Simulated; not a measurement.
# C2H5GeN: the cost of one run

Method: revPBE/def2-SVP; program: unnamed code, Gaussian basis.

## (1) The relaxed structure

The structure was relaxed beforehand with PBE0-D4 in a triple-zeta def2 set.

SMILES `[GeH3][N]1C=C1`, 9 atoms, charge 0, spin multiplicity 1.

Atoms are counted from 1 here; the program's logs count them from 0.

Bond lengths: Ge1–N2 1.882 Å, Ge1–H5 1.538 Å, Ge1–H6 1.548 Å, Ge1–H7 1.538 Å, N2–C3 1.504 Å, N2–C4 1.504 Å, C3–C4 1.269 Å, C3–H8 1.074 Å, C4–H9 1.074 Å. Angles: N2–Ge1–H5 107.7°, N2–Ge1–H6 111.2°, N2–Ge1–H7 107.7°, H5–Ge1–H6 110.2°, H5–Ge1–H7 109.8°, H6–Ge1–H7 110.2°, Ge1–N2–C3 116.4°, Ge1–N2–C4 116.4°, C3–N2–C4 49.9°, N2–C3–C4 65.0°, N2–C3–H8 138.2°, C4–C3–H8 156.5°, N2–C4–C3 65.0°, N2–C4–H9 138.2°, C3–C4–H9 156.5°.

## (2) The run

in.yaml

```yaml
crystal:
  periodic: [false, false, false]
  atoms:
    - {symbol: Ge, position_ang: [-0.362301, 1.095615, -0.729532]}
    - {symbol: N, position_ang: [-0.155367, -0.752038, -0.439150]}
    - {symbol: C, position_ang: [0.966962, -1.164315, 0.472743]}
    - {symbol: C, position_ang: [-0.190272, -1.212073, 0.991869]}
    - {symbol: H, position_ang: [0.435500, 1.461866, -1.992863]}
    - {symbol: H, position_ang: [0.149190, 1.913593, 0.481643]}
    - {symbol: H, position_ang: [-1.858861, 1.367440, -0.959960]}
    - {symbol: H, position_ang: [2.028370, -1.317255, 0.416523]}
    - {symbol: H, position_ang: [-0.924723, -1.439233, 1.741629]}
basis:
  gaussian: {orbitals: def2-SVP}
hamiltonian: {xc: {name: revPBE}}
md: {timestep: 1 fs, n_steps: 20, ensemble: nve, temperature: 700, initial_velocities: maxwell_boltzmann, seed: 662}
```

Command:

```bash
dft run in.yaml --threads 2 --pin off --events-out ev --progress --plain --max-ram 4352MiB
```

What time and memory should one allow on 2 threads of Arm Neoverse V2, shared host?

About 29 s, with a peak of 0.39 GiB.
